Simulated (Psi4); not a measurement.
# KCl (SMILES [Cl][K]): BLYP/def2-TZVPPD

Aim: the vertical ionisation energy of KCl at BLYP/def2-TZVPPD, from 2 runs. 

Program for the calculation: Psi4 1.11.

3 further runs of the same task are left out: 3 that didn't finish.

### Step 1. The molecule

KCl: 2 atoms, total charge 0, spin state singlet. As SMILES, `[Cl][K]`. The shape is that of a PBE0-D4/def2-TZVP optimisation.

Bond lengths: Cl1–K2 2.684 Å.

### Step 2. A single-point energy at BLYP/def2-TZVPPD

clk.xyz

```xyz
2
ClK
Cl     1.142550    -0.405560     0.575750
K     -1.142550     0.405560    -0.575750
```

clk_ase.py

```python
import numpy as np
from ase.calculators.psi4 import Psi4
from ase.io import read

atoms = read('clk.xyz')
calc = Psi4(atoms=atoms, method='blyp', basis='def2-TZVPPD', memory='1600MB', num_threads=1, charge=0, multiplicity=1, label='psi4-calc', reference='rks')
calc.psi4.set_options({'puream': True, 'e_convergence': 1e-09, 'd_convergence': 1e-08, 'scf_type': 'pk', 'dft_radial_points': 99, 'dft_spherical_points': 590})
atoms.calc = calc

print(f'energy: {atoms.get_potential_energy():.6f} eV')
```

The run is started by

```console
python clk_ase.py
```

psi4-calc.dat:

```text
[...]
  Running in c1 symmetry.
[...]
  Nuclear repulsion =   63.675166553815153
[...]
  Multiplicity = 1
[...]
  Nalpha       = 18
  Nbeta        = 18
[...]
    Number of basis functions: 87
[...]
   @RKS iter   1: -1060.07407319422555   -1.98542e-01   6.39824e-03 ADIIS/DIIS
[...]
   @RKS iter  12: -1060.21013625907199   -2.27374e-12   1.52508e-09 DIIS
[...]
    Orbital Energies [Eh]
    ---------------------
    Doubly Occupied:
       1A   -128.904013     2A   -100.585927     3A    -12.891071
       4A    -10.307762     5A    -10.307762     6A    -10.307091
       7A     -9.034657     8A     -6.859132     9A     -6.858796
      10A     -6.858796    11A     -1.285180    12A     -0.693395
      13A     -0.693395    14A     -0.691962    15A     -0.591210
      16A     -0.180580    17A     -0.172307    18A     -0.172307
[...]
  @RKS Final Energy: -1060.21013625907199
   => Energetics <=
    Nuclear Repulsion Energy =             63.6751665538151528
    One-Electron Energy =               -1589.0573983986519124
    Two-Electron Energy =                 526.9575052460047573
    DFT Exchange-Correlation Energy =     -61.7854096602400134
    Empirical Dispersion Energy =           0.0000000000000000
    VV10 Nonlocal Energy =                  0.0000000000000000
    Total Energy =                      -1060.2101362590719873
[...]
 Multipole Moments:
 ------------------------------------------------------------------------------------
     Multipole            Electronic (a.u.)      Nuclear  (a.u.)        Total (a.u.)
 ------------------------------------------------------------------------------------
 L = 1.  Multiply by 2.5417464519 to convert [e a0] to [Debye]
 Dipole X            :         -3.2275746           -0.1182862           -3.3458608
 Dipole Y            :          1.1456611            0.0419869            1.1876481
 Dipole Z            :         -1.6264287           -0.0596064           -1.6860351
 Magnitude           :                                                    3.9303953
[...]
```

On the terminal:

```text
energy: -28849.787285 eV
```

Wall time 7.5 s (1 thread of Intel Xeon Platinum 8488C (Sapphire Rapids), shared host); peak memory 0.61 GiB.

### Step 3. The doublet cation at the same level

job.py

```python
import psi4

psi4.set_memory('1600 MB')
psi4.set_num_threads(1)
psi4.set_output_file('psi4.out', False)

mol = psi4.geometry("""
1 2
Cl     2.15910658    -0.76639733     1.08800982
K     -2.15910658     0.76639733    -1.08800982
units bohr
symmetry c1
no_reorient
no_com
""")

options = {'basis': 'def2-TZVPPD', 'reference': 'uks', 'puream': True, 'e_convergence': 1e-09, 'd_convergence': 1e-08, 'scf_type': 'pk', 'dft_radial_points': 99, 'dft_spherical_points': 590, 'maxiter': 100}
psi4.set_options(options)

energy_value, wavefunction = psi4.energy("blyp", molecule=mol, return_wfn=True)
psi4.oeprop(wavefunction, "WIBERG_LOWDIN_INDICES", "DIPOLE", "MULLIKEN_CHARGES", title="BLYP")
print(f'blyp energy: {energy_value:.10f} Eh')
```

The run is started by

```console
python job.py
```

psi4.out:

```text
[...]
  Running in c1 symmetry.
[...]
  Nuclear repulsion =   63.675166598412716
[...]
  Multiplicity = 2
[...]
  Nalpha       = 18
  Nbeta        = 17
[...]
    Number of basis functions: 87
[...]
   @UKS iter   1: -1059.86974770713528    3.71274e-04   3.46833e-03 DIIS/ADIIS
[...]
   @UKS iter  13: -1059.89081501596252   -5.41149e-11   8.46876e-09 DIIS
[...]
   @S^2 Observed:                7.525220864E-01
[...]
    Orbital Energies [Eh]
    ---------------------
    Alpha Occupied:
       1A   -129.098358     2A   -100.963683     3A    -13.086404
       4A    -10.502987     5A    -10.502856     6A    -10.502420
       7A     -9.408789     8A     -7.249416     9A     -7.227359
      10A     -7.226998    11A     -1.481241    12A     -0.963995
      13A     -0.887551    14A     -0.886736    15A     -0.882786
      16A     -0.548891    17A     -0.504067    18A     -0.497137
    Alpha Virtual:
      19A     -0.215303    20A     -0.143216    21A     -0.142762
      22A     -0.139949    23A     -0.109387    24A     -0.108548
      25A     -0.108415    26A     -0.104149    27A     -0.099320
[...]
  @UKS Final Energy: -1059.89081501596252
   => Energetics <=
    Nuclear Repulsion Energy =             63.6751665984127158
    One-Electron Energy =               -1579.1962700469650827
    Two-Electron Energy =                 517.1589149601485360
    DFT Exchange-Correlation Energy =     -61.5286265275586217
    Empirical Dispersion Energy =           0.0000000000000000
    VV10 Nonlocal Energy =                  0.0000000000000000
    Total Energy =                      -1059.8908150159625166
[...]
 Multipole Moments:
 ------------------------------------------------------------------------------------
     Multipole            Electronic (a.u.)      Nuclear  (a.u.)        Total (a.u.)
 ------------------------------------------------------------------------------------
 L = 1.  Multiply by 2.5417464519 to convert [e a0] to [Debye]
 Dipole X            :          2.5943222           -4.3182132           -1.7238909
 Dipole Y            :         -0.9208814            1.5327947            0.6119132
 Dipole Z            :          1.3073226           -2.1760196           -0.8686971
 Magnitude           :                                                    2.0250611
[...]
  Mulliken Charges: (a.u.)
   Center  Symbol    Alpha    Beta     Spin     Total
       1    CL     8.98374  7.98372  1.00003  0.03254
       2     K     9.01626  9.01628 -0.00003  0.96746
   Total alpha = 18.00000, Total beta = 17.00000, Total charge =  1.00000
  Wiberg Bond Indices using Orthogonal Lowdin Orbitals:
  Total Bond Index:
  Irrep: 1 Size: 2 x 2
                 1                   2
[...]
```

The script printed:

```text
blyp energy: -1059.8908150160 Eh
```

Wall time 7.8 s (1 thread of Intel Xeon Platinum 8488C (Sapphire Rapids), shared host); peak memory 0.56 GiB.

### Step 4. Summary of results

Level: BLYP/def2-TZVPPD.

```
                                          quantity           value
                         singlet KCl: total energy  -1060.21014 Eh
                        singlet KCl: dipole moment          9.99 D
                          singlet KCl: HOMO energy        -4.69 eV
                          singlet KCl: LUMO energy        -1.93 eV
                        singlet KCl: HOMO–LUMO gap         2.76 eV
                      doublet cation: total energy  -1059.89082 Eh
doublet cation: HOMO energy (highest over α and β)       -13.16 eV
 doublet cation: LUMO energy (lowest over α and β)       -12.90 eV
                              doublet cation: ⟨S²⟩           0.753
vertical ionisation energy (to the doublet cation)        8.689 eV
```

In words: Removing an electron at fixed nuclei costs 8.69 eV (838 kJ/mol). −ε(HOMO) before ionisation, 4.69 eV, is 4.00 eV below this ionisation energy.
